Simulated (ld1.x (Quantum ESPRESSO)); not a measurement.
# Tb: generating and testing a TM potential, part 2 of 2

Aim: build the potential from the settings below, then test how well it stands in for the atom: other configurations, scattering, ghost states and the plane-wave cutoff that it needs.

ld1.x (Quantum ESPRESSO) 7.5; PBEsol, scalar-relativistic. The steps go on from the part before.

### Step 3. Configuration tests

Input file Tb.test.in:

```
 &input
   title='Tb', zed=65., rel=1, dft='PBESOL', iswitch=2,
   config='[Xe] 4f9 5d0 6s2 6p0'
 /
 &test
   file_pseudo='Tb.UPF', nconf=8,
   configts(1)='4f9 5d0 6s2 6p0',
   configts(2)='4f9 5d0 6s1 6p0',
   configts(3)='4f9 5d0 6s0 6p0',
   configts(4)='4f8 5d0 6s0 6p0',
   configts(5)='4f9 5d0 6s1 6p1',
   configts(6)='4f8 5d1 6s2 6p0',
   configts(7)='4f8 5d1 6s1 6p0',
   configts(8)='4f7 5d0 6s0 6p0'
 /
```

Command:

```console
ld1.x < Tb.test.in > Tb.test.out
```

Tb.test.out, the pseudopotential blocks, each with the warnings that came before it:

```text
     ---------------------- Testing the pseudopotential ----------------------

     Tb
     scalar relativistic calculation

     atomic number is 65.00   valence charge is 11.00
     dft =PBESOL   lsd =0 sic =0 latt =0  beta=0.20 tr2=1.0E-14
     mesh =1263 r(mesh) =  99.54529 xmin = -7.00 dx = 0.01250

     n l     nl             e AE (Ry)        e PS (Ry)    De AE-PS (Ry)
     4 3     4F   1( 9.00)       -0.22576       -0.22576       -0.00000
     3 2     5D   1( 0.00)       -0.09690       -0.09690       -0.00000
     1 0     6S   1( 2.00)       -0.27360       -0.27360        0.00000
     2 1     6P   1( 0.00)       -0.08480       -0.08480       -0.00000

     eps = 7.3E-15  iter = 46

     Etot =  -23410.029872 Ry,  -11705.014936 Ha, -318509.682433 eV
     Etotps =  -175.245870 Ry,     -87.622935 Ha,   -2384.341528 eV

     Ekin =     236.483574 Ry,     118.241787 Ha,    3217.522938 eV
     Encl =    -389.444788 Ry,    -194.722394 Ha,   -5298.666277 eV
     Ehrt =      89.302255 Ry,      44.651127 Ha,    1215.019072 eV
     Ecxc =    -112.190222 Ry,     -56.095111 Ha,   -1526.425731 eV
     (Ecc =     -84.953175 Ry,     -42.476588 Ha,   -1155.846835 eV)
     Epseu=       0.603311 Ry,       0.301656 Ha,       8.208470 eV

     ---------------------- End of pseudopotential test ----------------------

     Warning: n=1, l=0 expected 0 nodes, found 1
     ---------------------- Testing the pseudopotential ----------------------

     Tb
     scalar relativistic calculation

     atomic number is 65.00   valence charge is 11.00
     dft =PBESOL   lsd =0 sic =0 latt =0  beta=0.20 tr2=1.0E-14
     mesh =1263 r(mesh) =  99.54529 xmin = -7.00 dx = 0.01250

     n l     nl             e AE (Ry)        e PS (Ry)    De AE-PS (Ry)
     4 3     4F   1( 9.00)       -0.69342       -0.69118       -0.00224
     3 2     5D   1( 0.00)       -0.51242       -0.51326        0.00084
     1 0     6S   1( 1.00)       -0.64166       -0.64282        0.00116
     2 1     6P   1( 0.00)       -0.39401       -0.39442        0.00041

     eps = 6.1E-15  iter = 37

     Etot =  -23409.575763 Ry,  -11704.787881 Ha, -318503.503969 eV
     Etotps =  -174.791282 Ry,     -87.395641 Ha,   -2378.156548 eV
     dEtot_ae =       0.454109 Ry
     dEtot_ps =       0.454588 Ry,   Delta E=      -0.000479 Ry

     Ekin =     236.810244 Ry,     118.405122 Ha,    3221.967503 eV
     Encl =    -384.597022 Ry,    -192.298511 Ha,   -5232.709054 eV
     Ehrt =      84.483870 Ry,      42.241935 Ha,    1149.461603 eV
     Ecxc =    -111.920217 Ry,     -55.960109 Ha,   -1522.752127 eV
     (Ecc =     -84.953175 Ry,     -42.476588 Ha,   -1155.846835 eV)
     Epseu=       0.431843 Ry,       0.215922 Ha,       5.875526 eV

     ---------------------- End of pseudopotential test ----------------------

     ---------------------- Testing the pseudopotential ----------------------

     Tb
     scalar relativistic calculation

     atomic number is 65.00   valence charge is 11.00
     dft =PBESOL   lsd =0 sic =0 latt =0  beta=0.20 tr2=1.0E-14
     mesh =1263 r(mesh) =  99.54529 xmin = -7.00 dx = 0.01250

     n l     nl             e AE (Ry)        e PS (Ry)    De AE-PS (Ry)
     4 3     4F   1( 9.00)       -1.23856       -1.24606        0.00751  !
     3 2     5D   1( 0.00)       -0.99389       -1.00492        0.01103  !
     1 0     6S   1( 0.00)       -1.04021       -1.05238        0.01216  !
     2 1     6P   1( 0.00)       -0.72765       -0.73828        0.01063  !

     eps = 7.5E-15  iter = 26

     Etot =  -23408.736860 Ry,  -11704.368430 Ha, -318492.090118 eV
     Etotps =  -173.947096 Ry,     -86.973548 Ha,   -2366.670812 eV
     dEtot_ae =       1.293011 Ry
     dEtot_ps =       1.298774 Ry,   Delta E=      -0.005762 Ry

     Ekin =     237.384941 Ry,     118.692470 Ha,    3229.786657 eV
     Encl =    -378.934979 Ry,    -189.467490 Ha,   -5155.673044 eV
     Ehrt =      79.238969 Ry,      39.619484 Ha,    1078.101093 eV
     Ecxc =    -111.636027 Ry,     -55.818013 Ha,   -1518.885519 eV
     (Ecc =     -84.953175 Ry,     -42.476588 Ha,   -1155.846835 eV)

     ---------------------- End of pseudopotential test ----------------------

     Warning: n=2, l=1 expected 0 nodes, found 2
     ---------------------- Testing the pseudopotential ----------------------

     Tb
     scalar relativistic calculation

     atomic number is 65.00   valence charge is 11.00
     dft =PBESOL   lsd =0 sic =0 latt =0  beta=0.20 tr2=1.0E-14
     mesh =1263 r(mesh) =  99.54529 xmin = -7.00 dx = 0.01250

     n l     nl             e AE (Ry)        e PS (Ry)    De AE-PS (Ry)
     4 3     4F   1( 8.00)       -2.51896       -2.73360        0.21464  !
     3 2     5D   1( 0.00)       -1.81811       -1.89866        0.08054  !
     1 0     6S   1( 0.00)       -1.66302       -1.73201        0.06899  !
     2 1     6P   1( 0.00)       -1.25860       -1.25860        0.00000

     eps = 1.5E-15  iter = 24

     Etot =  -23406.874176 Ry,  -11703.437088 Ha, -318466.747008 eV
     Etotps =  -171.984790 Ry,     -85.992395 Ha,   -2339.972277 eV
     dEtot_ae =       3.155696 Ry
     dEtot_ps =       3.261080 Ry,   Delta E=      -0.105384 Ry

     Ekin =     225.138910 Ry,     112.569455 Ha,    3063.170922 eV
     Encl =    -353.897171 Ry,    -176.948586 Ha,   -4815.016308 eV
     Ehrt =      66.443535 Ry,      33.221768 Ha,     904.010348 eV
     Ecxc =    -109.670064 Ry,     -54.835032 Ha,   -1492.137239 eV
     (Ecc =     -84.953175 Ry,     -42.476588 Ha,   -1155.846835 eV)

     ---------------------- End of pseudopotential test ----------------------

     ---------------------- Testing the pseudopotential ----------------------

     Tb
     scalar relativistic calculation

     atomic number is 65.00   valence charge is 11.00
     dft =PBESOL   lsd =0 sic =0 latt =0  beta=0.20 tr2=1.0E-14
     mesh =1263 r(mesh) =  99.54529 xmin = -7.00 dx = 0.01250

     n l     nl             e AE (Ry)        e PS (Ry)    De AE-PS (Ry)
     4 3     4F   1( 9.00)       -0.32858       -0.33131        0.00273
     3 2     5D   1( 0.00)       -0.17156       -0.17324        0.00168
     1 0     6S   1( 1.00)       -0.33002       -0.33073        0.00071
     2 1     6P   1( 1.00)       -0.13144       -0.13114       -0.00031

     eps = 5.2E-15  iter = 35

     Etot =  -23409.836245 Ry,  -11704.918123 Ha, -318507.048011 eV
     Etotps =  -175.051701 Ry,     -87.525851 Ha,   -2381.699727 eV
     dEtot_ae =       0.193626 Ry
     dEtot_ps =       0.194169 Ry,   Delta E=      -0.000542 Ry

     Ekin =     236.865968 Ry,     118.432984 Ha,    3222.725677 eV
     Encl =    -388.487119 Ry,    -194.243560 Ha,   -5285.636529 eV
     Ehrt =      88.228464 Ry,      44.114232 Ha,    1200.409412 eV
     Ecxc =    -112.111707 Ry,     -56.055854 Ha,   -1525.357482 eV
     (Ecc =     -84.953175 Ry,     -42.476588 Ha,   -1155.846835 eV)
     Epseu=       0.452692 Ry,       0.226346 Ha,       6.159194 eV

     ---------------------- End of pseudopotential test ----------------------

     ---------------------- Testing the pseudopotential ----------------------

     Tb
     scalar relativistic calculation

     atomic number is 65.00   valence charge is 11.00
     dft =PBESOL   lsd =0 sic =0 latt =0  beta=0.20 tr2=1.0E-14
     mesh =1263 r(mesh) =  99.54529 xmin = -7.00 dx = 0.01250

     n l     nl             e AE (Ry)        e PS (Ry)    De AE-PS (Ry)
     4 3     4F   1( 8.00)       -0.66181       -0.78093        0.11912  !
     3 2     5D   1( 1.00)       -0.17974       -0.19381        0.01407  !
     1 0     6S   1( 2.00)       -0.30987       -0.30499       -0.00488
     2 1     6P   1( 0.00)       -0.09648       -0.09059       -0.00588  !

     eps = 9.7E-15  iter = 36

     Etot =  -23409.727137 Ry,  -11704.863568 Ha, -318505.563513 eV
     Etotps =  -174.896919 Ry,     -87.448459 Ha,   -2379.593804 eV
     dEtot_ae =       0.302735 Ry
     dEtot_ps =       0.348951 Ry,   Delta E=      -0.046216 Ry

     Ekin =     225.352947 Ry,     112.676473 Ha,    3066.083036 eV
     Encl =    -374.768138 Ry,    -187.384069 Ha,   -5098.980282 eV
     Ehrt =      84.390913 Ry,      42.195457 Ha,    1148.196866 eV
     Ecxc =    -111.064832 Ry,     -55.532416 Ha,   -1511.114025 eV
     (Ecc =     -84.953175 Ry,     -42.476588 Ha,   -1155.846835 eV)
     Epseu=       1.192192 Ry,       0.596096 Ha,      16.220601 eV

     ---------------------- End of pseudopotential test ----------------------

     ---------------------- Testing the pseudopotential ----------------------

     Tb
     scalar relativistic calculation

     atomic number is 65.00   valence charge is 11.00
     dft =PBESOL   lsd =0 sic =0 latt =0  beta=0.20 tr2=1.0E-14
     mesh =1263 r(mesh) =  99.54529 xmin = -7.00 dx = 0.01250

     n l     nl             e AE (Ry)        e PS (Ry)    De AE-PS (Ry)
     4 3     4F   1( 8.00)       -1.13323       -1.25138        0.11815  !
     3 2     5D   1( 1.00)       -0.61526       -0.63422        0.01896  !
     1 0     6S   1( 1.00)       -0.69272       -0.69065       -0.00207
     2 1     6P   1( 0.00)       -0.42253       -0.41541       -0.00712  !

     eps = 2.3E-15  iter = 21

     Etot =  -23409.229536 Ry,  -11704.614768 Ha, -318498.793315 eV
     Etotps =  -174.403167 Ry,     -87.201583 Ha,   -2372.875969 eV
     dEtot_ae =       0.800335 Ry
     dEtot_ps =       0.842703 Ry,   Delta E=      -0.042368 Ry

     Ekin =     225.473259 Ry,     112.736629 Ha,    3067.719969 eV
     Encl =    -369.630766 Ry,    -184.815383 Ha,   -5029.082773 eV
     Ehrt =      79.521732 Ry,      39.760866 Ha,    1081.948286 eV
     Ecxc =    -110.768798 Ry,     -55.384399 Ha,   -1507.086271 eV
     (Ecc =     -84.953175 Ry,     -42.476588 Ha,   -1155.846835 eV)
     Epseu=       1.001406 Ry,       0.500703 Ha,      13.624819 eV

     ---------------------- End of pseudopotential test ----------------------

     Warning: n=3, l=2 expected 0 nodes, found 1
     ---------------------- Testing the pseudopotential ----------------------

     Tb
     scalar relativistic calculation

     atomic number is 65.00   valence charge is 11.00
     dft =PBESOL   lsd =0 sic =0 latt =0  beta=0.20 tr2=1.0E-14
     mesh =1263 r(mesh) =  99.54529 xmin = -7.00 dx = 0.01250

     n l     nl             e AE (Ry)        e PS (Ry)    De AE-PS (Ry)
     4 3     4F   1( 7.00)       -3.99828       -4.48756        0.48928  !
     3 2     5D   1( 0.00)       -2.75991       -2.96202        0.20211  !
     1 0     6S   1( 0.00)       -2.36491       -2.96634        0.60144  !
     2 1     6P   1( 0.00)       -1.87586       -1.87586        0.00000

     eps = 1.5E-15  iter = 14

     Etot =  -23403.627199 Ry,  -11701.813599 Ha, -318422.569633 eV
     Etotps =  -168.391991 Ry,     -84.195995 Ha,   -2291.089753 eV
     dEtot_ae =       6.402673 Ry
     dEtot_ps =       6.853879 Ry,   Delta E=      -0.451206 Ry

     Ekin =     207.610352 Ry,     103.805176 Ha,    2824.682735 eV
     Encl =    -321.882856 Ry,    -160.941428 Ha,   -4379.439356 eV
     Ehrt =      53.093335 Ry,      26.546668 Ha,     722.371625 eV
     Ecxc =    -107.212822 Ry,     -53.606411 Ha,   -1458.704757 eV
     (Ecc =     -84.953175 Ry,     -42.476588 Ha,   -1155.846835 eV)

     ---------------------- End of pseudopotential test ----------------------
```

The tests as a table, with energies relative to 4f9 5d0 6s2 6p0. A star marks tests that logged a warning.

```csv
valence configuration,charge,ΔE all-electron (eV),error AE − PS (meV)
4f9 5d0 6s1 6p0 *,+1,6.178,-6.5
4f9 5d0 6s0 6p0,+2,17.592,-78
4f8 5d0 6s0 6p0 *,+3,42.935,-1434
4f9 5d0 6s1 6p1,0,2.634,-7.4
4f8 5d1 6s2 6p0,0,4.119,-629
4f8 5d1 6s1 6p0,+1,10.889,-576
4f7 5d0 6s0 6p0 *,+4,87.113,-6139
```

### Step 4. Logarithmic derivatives

Taken from the files of the generation run. The phase is arctan(r·u′/u) with u = r·R, unwrapped, with energies in Ry. A pole is an energy at which the radial function vanishes at the test radius. The pseudo phase is shifted by a multiple of π to meet the all-electron one at the reference energy. Levels narrower than the energy grid can be missing from the poles. The last column is the largest difference on the grid between −1 and +1 Ry.

| channel | radius (bohr) | reference (Ry) | poles AE | poles PS | window around the reference with phases within 0.05 rad (Ry) | largest difference near zero (rad) |
| --- | --- | --- | --- | --- | --- | --- |
| s | 4.08 | -0.27 | 0.45, 4.00 | 0.39, 1.93 | below 0.7 | 0.089 |
| p | 4.08 | -0.08 | -1.81, 1.16, 4.95 | 0.96, 3.33 | -1.8 to 1.0 | 0.044 |
| d | 4.08 | -0.10 | 0.14, 2.55 | 0.14, 2.30, 2.77 | below 2.3 | 0.000 |
| f | 4.08 | -0.23 | -0.23, 1.83, 4.73 | -0.23, 1.88 | below 2.6 | 0.038 |

Phases (rad) along the scan:

| E (Ry) | s AE | s PS | f AE | f PS |
| --- | --- | --- | --- | --- |
| -2.00 | 1.371 | 1.370 | 1.412 | 1.412 |
| -1.52 | 1.327 | 1.325 | 1.393 | 1.393 |
| -1.04 | 1.233 | 1.231 | 1.366 | 1.366 |
| -0.56 | 0.846 | 0.842 | 1.321 | 1.321 |
| -0.08 | -1.192 | -1.195 | -1.875 | -1.875 |
| 0.40 | -1.556 | -1.574 | -2.111 | -2.108 |
| 0.88 | -1.685 | -1.774 | -3.549 | -3.510 |
| 1.36 | -1.837 | -4.093 | -4.524 | -4.511 |
| 1.84 | -2.425 | -4.685 | -4.715 | -4.703 |
| 2.32 | -4.240 | -4.808 | -4.842 | -4.819 |
| 2.80 | -4.544 | -4.968 | -5.128 | -5.015 |
| 3.28 | -4.639 | -5.843 | -7.229 | -6.567 |
| 3.76 | -4.692 | -7.501 | -7.693 | -7.617 |
| 4.24 | -4.731 | -7.708 | -7.797 | -7.761 |
| 4.72 | -4.770 | -7.782 | -7.853 | -7.824 |

### Step 5. Cutoff and ghost test in a Bessel basis

This step uses the generator's waves and projectors in a separate script. Basis: spherical Bessel functions vanishing at 20 bohr, q² up to the cutoff; potential fixed at the reference.

All-electron valence levels (Ry): 6s -0.2736, 6p -0.0848, 5d -0.0969, 4f -0.2258. The lowest levels of each channel (Ry) by cutoff; the last column sums, over occupied levels, occupation times the distance from the level at 400 Ry. A positive value at high cutoff is not a bound level.

| cutoff (Ry) | s #1 | s #2 | s #3 | p #1 | p #2 | p #3 | d #1 | f #1 | Σ f·Δε (mRy) |
| --- | --- | --- | --- | --- | --- | --- | --- | --- | --- |
| 8 | -17.7133 | -0.2733 | 0.0040 | -2.4322 | -0.0845 | 0.0484 | -0.0694 | 0.0958 | 2893.9 |
| 18 | -32.8986 | -0.2736 | 0.0033 | -10.8717 | -0.0847 | 0.0483 | -0.0969 | 0.0957 | 2893.3 |
| 35 | -42.2919 | -2.8728 | -0.2736 | -22.7355 | -0.0848 | 0.0481 | -0.0969 | 0.0957 | 2893.3 |
| 55 | -46.1247 | -8.0301 | -0.2736 | -28.5816 | -0.0848 | -0.0348 | -0.0969 | 0.0957 | 2893.2 |
| 90 | -47.1206 | -12.4019 | -0.2736 | -31.5544 | -1.4487 | -0.0848 | -0.0969 | 0.0957 | 2892.7 |
| 140 | -47.1477 | -13.3888 | -0.2736 | -31.8708 | -2.2537 | -0.0848 | -0.0969 | -0.1770 | 438.7 |
| 200 | -47.1523 | -13.4060 | -0.2736 | -31.8728 | -2.2947 | -0.0848 | -0.0969 | -0.2252 | 4.5 |
| 230 | -47.1530 | -13.4074 | -0.2736 | -31.8741 | -2.2950 | -0.0848 | -0.0969 | -0.2254 | 3.3 |
| 300 | -47.1533 | -13.4094 | -0.2736 | -31.8748 | -2.2959 | -0.0848 | -0.0969 | -0.2257 | 0.7 |
| 400 | -47.1533 | -13.4095 | -0.2736 | -31.8748 | -2.2961 | -0.0848 | -0.0969 | -0.2257 | 0.0 |

The sum stays within 10 mRy from 200 Ry and within 1 mRy from 300 Ry. The sum leaves out empty levels, which can need more. Ghost test: ghost states, bound below the all-electron valence or empty levels of the same l: s at -641.6 eV, p at -433.7 eV, s at -182.4 eV, p at -31.2 eV.

### Step 6. Outcome

What follows sums up all 2 parts.

```
                                                quantity                                                              value
               cutoffs for 10 and 1 mRy, occupied levels                                                  200 Ry and 300 Ry
                                            bound ghosts  s at -641.55 eV, p at -433.68 eV, s at -182.45 eV, p at -31.24 eV
                            largest test error (AE − PS)     -6139 meV, for 4f7 5d0 6s0 6p0 (one of 3 tests with a warning)
largest phase difference near zero energy, channels read                                                          0.089 rad
```

What this shows: A bound ghost (s, p) makes it unfit for use: electrons can fall into a state that the atom doesn't have. The worst unpolarised test, 4f7 5d0 6s0 6p0, is off by 6139 meV on 87.1 eV; by total energies transferability rates as poor. That test lies far up in energy; among those under 40 eV, nearer to bonding, the largest error is 629 meV. It counts as very hard, with 200 Ry needed at the looser tolerance. The slowest occupied level is 4f: taken alone it needs 200 Ry to come within 1 mRy, against 8 Ry for 6s. Of the channels read, s scatters worst near zero energy, by up to 0.09 rad. In the s channel the atom's pole at 4.00 Ry sits lower, at 1.93 Ry, in the pseudo curve.

The calculation behind this took 3.1 s of wall time on one thread of Arm Neoverse N1. The machine was shared with other jobs.
